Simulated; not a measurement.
# SnC2: from a guess to a relaxed structure

Aim: relax a trial structure of SnC2 and see where it ends.

Computed with an electronic-structure code (DFT PBE, scalar-relativistic, plane waves, PAW, unless a step's input says otherwise).

**1. The system as given**

The structure is orthorhombic, space group Pmmm (No. 47). The conventional cell has a = 3.291 Å, b = 3.996 Å, c = 4.992 Å, α = 90.00°, β = 90.00°, γ = 90.00°. Sn (site symmetry mmm) is surrounded by 4 C at 2.00 to 2.50 Å. C (site symmetry mmm) is surrounded by 2 Sn at 2.50 Å. Around C (site symmetry mmm) lie 2 Sn at 2.00 Å.

As a file:

```xyz
3
Lattice="3.2910 0.0000 0.0000 0.0000 3.9958 0.0000 0.0000 0.0000 4.9924" Properties=species:S:1:pos:R:3 pbc="T T T"
Sn    0.0000    0.0000    0.0000
C     0.0000    0.0000    2.4962
C     0.0000    1.9979    0.0000
```

Recipe of the guess: random cell by space group and Wyckoff sites (Pmmm, No. 47). The dimensions are guesses.

**2. The guess as it stands, on a coarse mesh**

input.yaml reads:

```yaml
crystal:
  lattice:
    - [3.29101321, 0.0, 0.0]
    - [0.0, 3.99582066, 0.0]
    - [0.0, 0.0, 4.9924023]
  atoms:
    - { symbol: Sn, position: [0.0, 0.0, 0.0] }
    - { symbol: C, position: [0.0, 0.0, 0.5] }
    - { symbol: C, position: [0.0, 0.5, 0.0] }
basis:
  ecutwfc: 420
kpoints:
  mp_grid: { grid: [6, 4, 4] }
hamiltonian:
  xc: pbe
scf:
  occupations: { method: gaussian, width: 0.1 }
  lower_state_search: "off"
output:
  forces: true
  stress: true
  eigenvalues: true
```

On the command line:

```bash
$ dft run input.yaml --threads 1 --pin off --max-ram 2560MiB --backend cpu --events-out ev --progress --plain --runs-dir out
```

What it wrote, cut to the lines that bear on the results:

```text
[...]
SCF converged after 6 iterations
Free energy (F): -6515.396295 eV
[...]
E sigma→0 (E₀):  -6515.389623 eV
Entropy (-TS):   -0.013343 eV (-4.448 meV/atom)
Fermi energy:    4.044146 eV
[...]
--- Forces (eV/Å), atoms counted from 1 ---
  atom   1  Sn     0.00000000     0.00000000     0.00000000
  atom   2  C      0.00000000     0.00000000     0.00000000
  atom   3  C      0.00000000     0.00000000     0.00000000
[...]
--- Stress (GPa, compression-positive) ---
       -3.933472       0.000000       0.000000
        0.000000      10.102333       0.000000
        0.000000       0.000000     -13.383819
  P = ⅓ Tr σ = -2.4050 GPa (-24.050 kbar)
--- Band table (eV; the first three rows and the last of 36) ---
  k-point 0: bands = ["-17.5644", "-17.2498", "-17.1471", "-17.1399", "-17.0536", "-7.9549", "-4.0154", "-0.2999", "0.2054", "2.9697", "4.0295", "4.7446", "4.9486", "5.6998", "10.6317"]
[...]
```

Run time: 2.1 s. Hardware: 1 thread of Arm Neoverse V1, shared host; peak memory 0.32 GiB.

Read-out: pressure -2.4 GPa, largest force 0.00 eV/Å, gap on this mesh none (metal). A guess like this is first relaxed loosely on the coarse mesh.

**3. Coarse relaxation**

input.yaml: that of step 2 with these lines changed.

```diff
@@ -22 +22,6 @@
   eigenvalues: true
+relax:
+  adjacent_minimum: "off"
+  f_tol: 0.04
+  max_steps: 70
+  cell: { stress_tol: 0.4 }
```

On the command line:

```bash
$ dft run input.yaml --threads 1 --pin off --max-ram 2560MiB --backend cpu --events-out ev --progress --plain --runs-dir out
```

What it wrote:

```text
Warning: RAYON_NUM_THREADS=1 ignored (pool sized by the plan → 1); use --threads N
Engine: dft, aarch64-unknown-linux-gnu
Pseudopotentials: kind: paw
Pseudopotential: Sn, paw, valence charge 14, recommended cutoff 420 eV (normal), Sn.paw
Pseudopotential: C, paw, valence charge 4, recommended cutoff 420 eV (normal), C.paw
Functional definition: PBE
  parameter kappa = 0.804
  parameter beta = 0.06672455060314922
  exchange = pbe_x(kappa = kappa, mu = beta*pi^2/3)
  correlation = pbe_c(beta = beta)
Crystal: 3 atoms, lattice volume = 65.652 Å³
Basis set: ecut = 420 eV, 1287 PW (Γ), exchange–correlation on 48×54×72 points (8 copies of the dense FFT grid, shifted against one another)
Bands: 15, of which v1, the nominal top of the filled ones, is band 11 counted from 1 (10 counted from 0)
Symmetry: 8 space group operations
Space group: Pmmm (ITA 47), of the structure as read, at distance tolerance 4.0e-5 Å
k-points: 36 of 96
Non-local potential: Sn, projectors of the file, l = 0: 2, l = 1: 2, l = 2: 2, l = 3: 2
Non-local potential: C, projectors of the file, l = 0: 2, l = 1: 2, l = 2: 1
PAW form: soft (Blöchl's): semilocal exchange-correlation on the pseudo side does not see the compensation charge
PAW one-centre angular grid: Sn, 590 points (default); XC on 64 Gauss nodes
PAW one-centre angular grid: C, 110 points (default); XC on 64 Gauss nodes
Initial density: superposition of atomic densities (neutral atoms: chi_scale 0, normalization atom), corrected by the library's trained network
Initial wavefunctions: pseudopotential atomic-orbital guess
Functional: x = pbe(κ = 0.804, μ = 0.2195149727645171), c = pbe(β = 0.06672455060314922)
SCF iter   1: F=—  HF=-6515.409874 eV  |F-HF|=—  |Δ(HF+E_count)|=         —  Δρ=1.08e-2  dr2=1.68e-1  ethr=1.77e-3  ⟨swp⟩=5.6  Hψ=3082  notcnv=0
preconditioner: auto → LDOS  [metal: Δε(μ)=0.010 eV  Ē_g=14.630 eV  σ=0.100 eV  W_gap=0.06  n_scr=10 (ndim 8)  ℏωp=21.5 eV  f_vac=0.076  D(μ)=2.59/eV (n_scr^D=20)  β→1.0]
SCF iter   2: F=—  HF=-6515.395802 eV  |F-HF|=—  |Δ(HF+E_count)|=   1.41e-2  Δρ=1.84e-3  dr2=1.28e-3  ethr=7.65e-4  ⟨swp⟩=1.6  Hψ=859  notcnv=0  defer=1
SCF iter   3: F=—  HF=-6515.396207 eV  |F-HF|=—  |Δ(HF+E_count)|=   4.05e-4  Δρ=3.58e-4  dr2=5.55e-5  ethr=5.84e-6  ⟨swp⟩=2.9  Hψ=940  notcnv=0  defer=1
SCF iter   4: F=—  HF=-6515.396296 eV  |F-HF|=—  |Δ(HF+E_count)|=   8.83e-5  Δρ=1.11e-4  dr2=6.99e-6  ethr=2.52e-7  ⟨swp⟩=2.0  Hψ=920  notcnv=0  defer=1
SCF iter   5: F=—  HF=-6515.396295 eV  |F-HF|=—  |Δ(HF+E_count)|=   9.03e-7  Δρ=2.98e-5  dr2=7.19e-7  ethr=3.18e-8  ⟨swp⟩=2.1  Hψ=900  notcnv=0  defer=1
SCF iter   6: F=-6515.396295 eV  HF=-6515.396295 eV  |F-HF|=2.13e-8  |Δ(HF+E_count)|=   1.94e-7  Δρ=1.00e-5  dr2=6.46e-8  ethr=4.55e-10  ⟨swp⟩=7.0  Hψ=2502  notcnv=0
SCF 1 converged in 6 iterations: F = -6515.396295 eV  dr2 = 6.46e-8
relax step   1: F+E_penalty+E_count = -6515.39629482 eV  Δ(F+E_penalty+E_count) = +0.000e0 eV  max|allowed force component| = 1.315e-31 eV/Å  Δτ_max = 0.0000 Å  P = -2.405 GPa  Ω = 65.652 Å³  (6 SCF iters, dr2 threshold 1.00e-7 eV, accepted)
Crystal: 3 atoms, lattice volume = 62.294 Å³
Basis set: ecut = 420 eV, 1225 PW (Γ), exchange–correlation on 48×54×72 points (8 copies of the dense FFT grid, shifted against one another)
Initial density: handed on by an earlier stage of this run
Initial wavefunctions: those handed on with the density
iter 1 solved again at ethr=1.28e-3 eV; its pass at ethr=3.10e-3 eV (dr2=2.81e-1 eV) is discarded
SCF iter   1: F=—  HF=-6515.756133 eV  |F-HF|=—  |Δ(HF+E_count)|=         —  Δρ=1.45e-2  dr2=2.81e-1  ethr=1.28e-3  ⟨swp⟩=1.0  Hψ=3892  notcnv=0
preconditioner: auto → LDOS  [metal: Δε(μ)=0.027 eV  Ē_g=14.761 eV  σ=0.100 eV  W_gap=0.15  n_scr=10 (ndim 8)  ℏωp=22.1 eV  f_vac=0.061  D(μ)=1.92/eV (n_scr^D=14)  β→1.0]
SCF iter   2: F=—  HF=-6515.728816 eV  |F-HF|=—  |Δ(HF+E_count)|=   2.73e-2  Δρ=3.35e-3  dr2=3.96e-3  ethr=1.28e-3  ⟨swp⟩=2.1  Hψ=641  notcnv=0
SCF iter   3: F=—  HF=-6515.729219 eV  |F-HF|=—  |Δ(HF+E_count)|=   4.04e-4  Δρ=5.44e-4  dr2=3.30e-4  ethr=1.80e-5  ⟨swp⟩=2.5  Hψ=883  notcnv=0
SCF iter   4: F=—  HF=-6515.729228 eV  |F-HF|=—  |Δ(HF+E_count)|=   8.34e-6  Δρ=2.11e-4  dr2=2.55e-5  ethr=1.50e-6  ⟨swp⟩=2.6  Hψ=945  notcnv=0
SCF iter   5: F=—  HF=-6515.729257 eV  |F-HF|=—  |Δ(HF+E_count)|=   2.96e-5  Δρ=8.11e-5  dr2=3.45e-6  ethr=1.16e-7  ⟨swp⟩=2.0  Hψ=896  notcnv=0
SCF iter   6: F=-6515.729256 eV  HF=-6515.729256 eV  |F-HF|=2.85e-8  |Δ(HF+E_count)|=   9.56e-7  Δρ=1.18e-5  dr2=9.96e-8  ethr=1.36e-9  ⟨swp⟩=5.1  Hψ=2984  notcnv=0
SCF 2 converged in 6 iterations: F = -6515.729256 eV  dr2 = 9.96e-8
relax step   2: F+E_penalty+E_count = -6515.72925642 eV  Δ(F+E_penalty+E_count) = -3.330e-1 eV  max|allowed force component| = 1.643e-32 eV/Å  Δτ_max = 0.0000 Å  P = -1.873 GPa  Ω = 62.294 Å³  energy of the carried Pulay correction = +3.854e-3 eV  (6 SCF iters, dr2 threshold 3.00e-7 eV, accepted)
Crystal: 3 atoms, lattice volume = 59.169 Å³
Basis set: ecut = 420 eV, 1165 PW (Γ), exchange–correlation on 48×54×72 points (8 copies of the dense FFT grid, shifted against one another)
SCF iter   1: F=—  HF=-6516.058809 eV  |F-HF|=—  |Δ(HF+E_count)|=         —  Δρ=2.70e-2  dr2=9.73e-1  ethr=3.10e-3  ⟨swp⟩=6.9  Hψ=3022  notcnv=0
preconditioner: auto → LDOS  [metal: Δε(μ)=0.047 eV  Ē_g=14.894 eV  σ=0.100 eV  W_gap=0.26  n_scr=10 (ndim 8)  ℏωp=22.6 eV  f_vac=0.056  D(μ)=2.13/eV (n_scr^D=18)  β→1.0]
SCF iter   2: F=—  HF=-6515.986167 eV  |F-HF|=—  |Δ(HF+E_count)|=   7.26e-2  Δρ=6.97e-3  dr2=6.29e-2  ethr=3.10e-3  ⟨swp⟩=2.0  Hψ=922  notcnv=0  defer=3
SCF iter   3: F=—  HF=-6515.985216 eV  |F-HF|=—  |Δ(HF+E_count)|=   9.51e-4  Δρ=9.58e-4  dr2=3.63e-4  ethr=2.86e-4  ⟨swp⟩=1.3  Hψ=556  notcnv=0  defer=6
SCF iter   4: F=—  HF=-6515.985296 eV  |F-HF|=—  |Δ(HF+E_count)|=   8.02e-5  Δρ=2.66e-4  dr2=3.69e-5  ethr=1.65e-6  ⟨swp⟩=2.2  Hψ=924  notcnv=0  defer=6
SCF iter   5: F=—  HF=-6515.985291 eV  |F-HF|=—  |Δ(HF+E_count)|=   5.33e-6  Δρ=1.41e-4  dr2=1.01e-5  ethr=1.68e-7  ⟨swp⟩=2.0  Hψ=927  notcnv=0  defer=6
SCF iter   6: F=—  HF=-6515.985287 eV  |F-HF|=—  |Δ(HF+E_count)|=   4.26e-6  Δρ=3.50e-5  dr2=5.01e-7  ethr=4.59e-8  ⟨swp⟩=2.1  Hψ=856  notcnv=0  defer=6
SCF iter   7: F=-6515.985287 eV  HF=-6515.985287 eV  |F-HF|=4.40e-9  |Δ(HF+E_count)|=   1.61e-7  Δρ=4.50e-6  dr2=1.67e-8  ethr=1.36e-9  ⟨swp⟩=6.6  Hψ=2519  notcnv=0
SCF 3 converged in 7 iterations: F = -6515.985287 eV  dr2 = 1.67e-8
relax step   3: F+E_penalty+E_count = -6515.98528670 eV  Δ(F+E_penalty+E_count) = -2.560e-1 eV  max|allowed force component| = 4.602e-31 eV/Å  Δτ_max = 0.0000 Å  P = -0.657 GPa  Ω = 59.169 Å³  energy of the carried Pulay correction = +7.647e-3 eV  (7 SCF iters, dr2 threshold 3.00e-7 eV, accepted)
[... 12 lines left out ...]
relax step   4: F+E_penalty+E_count = -6516.08655817 eV  Δ(F+E_penalty+E_count) = -1.013e-1 eV  max|allowed force component| = 1.027e-30 eV/Å  Δτ_max = 0.0000 Å  P = -0.394 GPa  Ω = 56.933 Å³  energy of the carried Pulay correction = +1.049e-2 eV  (8 SCF iters, dr2 threshold 3.00e-7 eV, accepted)
[... 10 lines left out ...]
relax step   5: F+E_penalty+E_count = -6516.09954414 eV  Δ(F+E_penalty+E_count) = -1.299e-2 eV  max|allowed force component| = 6.779e-32 eV/Å  Δτ_max = 0.0000 Å  P = +0.792 GPa  Ω = 55.282 Å³  energy of the carried Pulay correction = +1.255e-2 eV  (5 SCF iters, dr2 threshold 3.00e-7 eV, accepted)
[... 11 lines left out ...]
relax step   6: F+E_penalty+E_count = -6516.13263859 eV  Δ(F+E_penalty+E_count) = -3.309e-2 eV  max|allowed force component| = 2.095e-30 eV/Å  Δτ_max = 0.0000 Å  P = +0.306 GPa  Ω = 54.034 Å³  energy of the carried Pulay correction = +1.413e-2 eV  (6 SCF iters, dr2 threshold 3.00e-7 eV, accepted)
[... 10 lines left out ...]
relax step   7: F+E_penalty+E_count = -6516.12340693 eV  Δ(F+E_penalty+E_count) = +9.232e-3 eV  max|allowed force component| = 2.848e-29 eV/Å  Δτ_max = 0.0000 Å  P = -0.027 GPa  Ω = 53.787 Å³  energy of the carried Pulay correction = +1.445e-2 eV  (6 SCF iters, dr2 threshold 3.00e-7 eV, rejected (line search))
[... 11 lines left out ...]
relax step   8: F+E_penalty+E_count = -6516.12985400 eV  Δ(F+E_penalty+E_count) = +2.785e-3 eV  max|allowed force component| = 1.051e-30 eV/Å  Δτ_max = 0.0000 Å  P = -1.019 GPa  Ω = 54.881 Å³  energy of the carried Pulay correction = +1.304e-2 eV  (7 SCF iters, rejected (line search))
[... 11 lines left out ...]
relax step   9: F+E_penalty+E_count = -6516.13313067 eV  Δ(F+E_penalty+E_count) = -4.921e-4 eV  max|allowed force component| = 6.574e-32 eV/Å  Δτ_max = 0.0000 Å  P = -0.007 GPa  Ω = 54.136 Å³  energy of the carried Pulay correction = +1.400e-2 eV  (6 SCF iters, accepted)
Basis set: ecut = 420 eV, 1073 PW (Γ), exchange–correlation on 40×60×60 points (8 copies of the dense FFT grid, shifted against one another)
Initial wavefunctions: pseudopotential atomic-orbital guess (no wavefunctions were taken with the density)
iter 1 solved again at ethr=3.19e-7 eV; its pass at ethr=3.10e-3 eV (dr2=7.01e-5 eV) is discarded
SCF iter   1: F=—  HF=-6516.135255 eV  |F-HF|=—  |Δ(HF+E_count)|=         —  Δρ=4.28e-4  dr2=2.38e-5  ethr=3.19e-7  ⟨swp⟩=3.0  Hψ=4423  notcnv=0
preconditioner: auto → LDOS  [metal: Δε(μ)=0.065 eV  Ē_g=15.068 eV  σ=0.100 eV  W_gap=0.33  n_scr=10 (ndim 8)  ℏωp=23.7 eV  f_vac=0.063  D(μ)=2.09/eV (n_scr^D=10)  β→1.0]
SCF iter   2: F=—  HF=-6516.135407 eV  |F-HF|=—  |Δ(HF+E_count)|=   1.52e-4  Δρ=3.00e-5  dr2=3.11e-7  ethr=1.08e-7  ⟨swp⟩=2.0  Hψ=758  notcnv=0
SCF iter   3: F=—  HF=-6516.135406 eV  |F-HF|=—  |Δ(HF+E_count)|=   1.62e-6  Δρ=1.34e-5  dr2=7.88e-8  ethr=1.41e-9  ⟨swp⟩=2.1  Hψ=938  notcnv=0
SCF iter   4: F=—  HF=-6516.135405 eV  |F-HF|=—  |Δ(HF+E_count)|=   4.57e-8  Δρ=3.59e-6  dr2=6.04e-9  ethr=3.58e-10  ⟨swp⟩=2.0  Hψ=904  notcnv=0
SCF iter   5: F=-6516.135405 eV  HF=-6516.135405 eV  |F-HF|=2.09e-11  |Δ(HF+E_count)|=   2.54e-9  Δρ=7.90e-7  dr2=2.78e-10  ethr=8.73e-12  ⟨swp⟩=5.4  Hψ=2042  notcnv=0
SCF 10 converged in 5 iterations: F = -6516.135405 eV  dr2 = 2.78e-10
relax step  10: F+E_penalty+E_count = -6516.13540550 eV  Δ(F+E_penalty+E_count) = -2.275e-3 eV  max|allowed force component| = 1.019e-30 eV/Å  Δτ_max = 0.0000 Å  P = +0.006 GPa  Ω = 54.136 Å³  stress off target by 2.91e-1 GPa  SCF on the basis re-selected at this cell (its energy is not comparable with the rows above)  (5 SCF iters)
basis re-selected at this cell: Δ(F+E_penalty+E_count) = -2.275e-3 eV, ΔP = +0.012 GPa vs the last step (what re-selecting the basis moved, of the pressure what is left beyond the Pulay correction that the steps carried, after the strain that the cell walked since its last selection, with what the two solves' SCF thresholds leave and, on support functions, any second-order correction that the steps lacked; it is no measure of the basis error at this ecutwfc). The dense FFT grid was sized anew with the basis: this SCF ran on 20×30×30 points, the steps before it on 24×27×36, so part of this shift can come from that change (see relax.cell in the input reference). This SCF's stress stands 2.91e-1 GPa from its target on what of the cell is left free (relax.cell.stress_tol is 4.00e-1 GPa) and its largest allowed force component is 1.02e-30 eV/Å (relax.f_tol is 4.00e-2 eV/Å): within both
SCF converged after 5 iterations
Free energy (F): -6516.135405 eV
Harris-Foulkes:  -6516.135405 eV  (|F-HF|=2.09e-11)
Internal energy: -6516.124953 eV  (E = F + TS)
E sigma→0 (E₀):  -6516.130179 eV
Entropy (-TS):   -0.010453 eV (-3.484 meV/atom)
Fermi energy:    6.203470 eV
--- Per-component energies (eV) ---
  E_band       = -140.841958
  E_kinetic    = 342.874995
  E_local      = -1466.713031  (includes V_loc(G=0)·N_el)
  E_nonlocal   = 25.695555
  E_hartree    = 767.121366
  E_xc         = -470.571786
  E_vxc        = -204.724108  (∫ρ·V_xc dr)
  E_paw        = -4336.664944  (= ΣΔE_a)
  E_vpaw       = -372.218140  (= ΣTr[D̂ρ^β])
  E_aug_tail   = 0.000005  (compensation charges beyond the density's cutoff)
  E_ewald      = -1377.867113
  E_smearing   = -0.010453  (= −TS)
  E_closure    = 0.000000  (closes the sum)
  Σ components = -6516.135405   (vs F -6516.135405, Δ=0.00e0)
--- Forces (eV/Å), atoms counted from 1 ---
  atom   1  Sn    -0.00000000    -0.00000000     0.00000000
  atom   2  C      0.00000000    -0.00000000     0.00000000
  atom   3  C      0.00000000     0.00000000     0.00000000
  max |Σ_I F_I| component: 1.68e-30 eV/Å
--- Stress (GPa, compression-positive) ---
       -0.093460       0.000000       0.000000
        0.000000       0.291436      -0.000000
        0.000000      -0.000000      -0.180624
  P = ⅓ Tr σ = 0.0058 GPa (0.058 kbar)
--- Band table (eV; the first three rows and the last of 36) ---
  k-point 0: bands = ["-15.7446", "-15.2342", "-15.0131", "-15.0128", "-15.0056", "-6.7872", "-2.3460", "1.3769", "1.3838", "3.3596", "6.4308", "6.4333", "8.0968", "9.0153", "13.2832"]
  k-point 1: bands = ["-15.7423", "-15.2221", "-15.0148", "-15.0130", "-15.0090", "-6.4461", "-3.2897", "0.7399", "1.5531", "5.0682", "6.0369", "6.7650", "8.2710", "8.9551", "14.1320"]
  k-point 2: bands = ["-15.7402", "-15.2099", "-15.0167", "-15.0130", "-15.0124", "-5.8255", "-4.4336", "0.5779", "1.7554", "5.2609", "5.6335", "8.5201", "8.8243", "8.9376", "12.4825"]
  k-point 35: bands = ["-15.3181", "-15.3174", "-15.1442", "-14.9833", "-14.9569", "-2.6413", "-2.6213", "-0.3855", "3.3202", "3.9530", "3.9641", "5.2508", "7.2316", "8.3530", "13.2191"]
--- Relaxed structure (9 steps of the walk, 7 accepted, 1 SCFs on fresh bases) ---
  F+E_penalty+E_count = -6516.13540550 eV   max|allowed force component| = 1.019e-30 eV/Å   (the final SCF, on the basis selected at the relaxed cell)
  cell:  # Å, volume = 54.1359 Å³
    - [2.7649988736556526, 0.0, 0.0]
    - [0.0, 4.419198317274488, 0.0]
    - [0.0, 0.0, 4.430436456379304]
  atoms:
    - { symbol: Sn, position: [-3.8099532298051963e-38, 0.0, 0.0] }
    - { symbol: C, position: [-3.8099532298051963e-38, 0.0, 0.5] }
    - { symbol: C, position: [7.619906459610391e-38, 0.49999999999999994, 0.0] }
```

It took 24 s on 1 thread of Arm Neoverse V1, shared host; peak memory 0.34 GiB.

Step by step:

```
step  E - E(step 1) (eV/cell)  largest force component (eV/Å)  pressure (GPa)  volume (Å³)
   1                   0.0000                          0.0000           -2.40        65.65
   2                  -0.3330                          0.0000           -1.87        62.29
   3                  -0.5890                          0.0000           -0.66        59.17
   4                  -0.6903                          0.0000           -0.39        56.93
   5                  -0.7032                          0.0000            0.79        55.28
   6                  -0.7363                          0.0000            0.31        54.03
   7                  -0.7271                          0.0000           -0.03        53.79
   8                  -0.7336                          0.0000           -1.02        54.88
   9                  -0.7368                          0.0000           -0.01        54.14
  10                  -0.7391                          0.0000            0.01        54.14
```

Step 1 is the start. Step 10 repeats the geometry before it on a plane-wave basis chosen anew for that cell, so its energy need not be comparable with the rows above. Steps 7, 8 were tried and not accepted.

|  | before | after | change |
| --- | --- | --- | --- |
| a (Å) | 3.291 | 2.765 | -16.0 % |
| b (Å) | 3.996 | 4.419 | +10.6 % |
| c (Å) | 4.992 | 4.430 | -11.3 % |
| volume (Å³/atom) | 21.88 | 18.05 | -17.5 % |
| shortest distance (Å) | 1.998 | 2.210 | +10.6 % |
| space group (0.01 Å) | Pmmm | Pmmm | same |

Forces and stress were held to the start's 8 operations: a distortion of lower symmetry was not tested.

(Continued in part 2 of 2.)
